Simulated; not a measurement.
# NaI3: a trial structure relaxed

Aim: relax NaI3 from this start, TiAl3 (D0_22) type (I4/mmm, No. 139), and see where it ends.

Method: DFT PBE, scalar-relativistic, plane waves, PAW.

## 1. Starting point

Symmetry: I4/mmm, No. 139, tetragonal system. The conventional cell has a = 5.108 Å, b = 5.108 Å, c = 11.410 Å, α = 90.00°, β = 90.00°, γ = 90.00°. Around Na (site symmetry 4/mmm) lie 12 I at 3.61 to 3.83 Å. I (site symmetry 4/mmm) has 4 Na at 3.61 Å as nearest neighbours. I (site symmetry -4m2) is surrounded by 8 I at 3.61 to 3.83 Å and 4 Na at 3.83 Å.

As a file:

```
CELL_PARAMETERS angstrom
-2.55395 2.55395 5.70493
2.55395 -2.55395 5.70493
2.55395 2.55395 -5.70493
ATOMIC_POSITIONS crystal
Na 0.00000 0.00000 0.00000
I 0.50000 0.50000 0.00000
I 0.25000 0.75000 0.50000
I 0.75000 0.25000 0.50000
```

## 2. Probe: one point at the start

File input.yaml:

```yaml
crystal:
  lattice:
    - [-2.5539517249, 2.5539517249, 5.7049311258]
    - [2.5539517249, -2.5539517249, 5.7049311258]
    - [2.5539517249, 2.5539517249, -5.7049311258]
  atoms:
    - { symbol: Na, position: [0.0, 0.0, 0.0] }
    - { symbol: I, position: [0.5, 0.5, 0.0] }
    - { symbol: I, position: [0.25, 0.75, 0.5] }
    - { symbol: I, position: [0.75, 0.25, 0.5] }
basis:
  ecutwfc: 420
kpoints:
  mp_grid: { grid: [6, 6, 6] }
hamiltonian:
  xc: pbe
scf:
  occupations: { method: gaussian, width: 0.1 }
  lower_state_search: "off"
output:
  forces: true
  stress: true
  eigenvalues: true
```

Command:

```
dft run input.yaml --threads 1 --pin off --max-ram 2560MiB --backend cpu --events-out ev --progress --plain --runs-dir out
```

What it wrote, shortened:

```text
[...]
SCF converged after 7 iterations
Free energy (F): -24026.258433 eV
[...]
E sigma→0 (E₀):  -24026.241370 eV
Entropy (-TS):   -0.034126 eV (-8.532 meV/atom)
Fermi energy:    4.933651 eV
[...]
--- Forces (eV/Å), atoms counted from 1 ---
  atom   1  Na     0.00000000     0.00000000    -0.00000000
  atom   2  I      0.00000000     0.00000000     0.00000000
  atom   3  I      0.00000000     0.00000000     0.00000000
  atom   4  I     -0.00000000    -0.00000000     0.00000000
[...]
--- Stress (GPa, compression-positive) ---
       -1.488983       0.000000       0.000000
        0.000000      -1.488983      -0.000000
        0.000000      -0.000000       2.102645
  P = ⅓ Tr σ = -0.2918 GPa (-2.918 kbar)
--- Band table (eV; the first three rows and the last of 30) ---
[...]
```

Run time: 9.7 s. Hardware: 1 thread of Arm Neoverse V1, shared host; peak memory 0.46 GiB.

Read-out: pressure -0.3 GPa, largest force 0.00 eV/Å, gap on this mesh none (metal). By this gap the next run takes a mesh of 12×12×12.

(Part 1 of 3 ends here.)
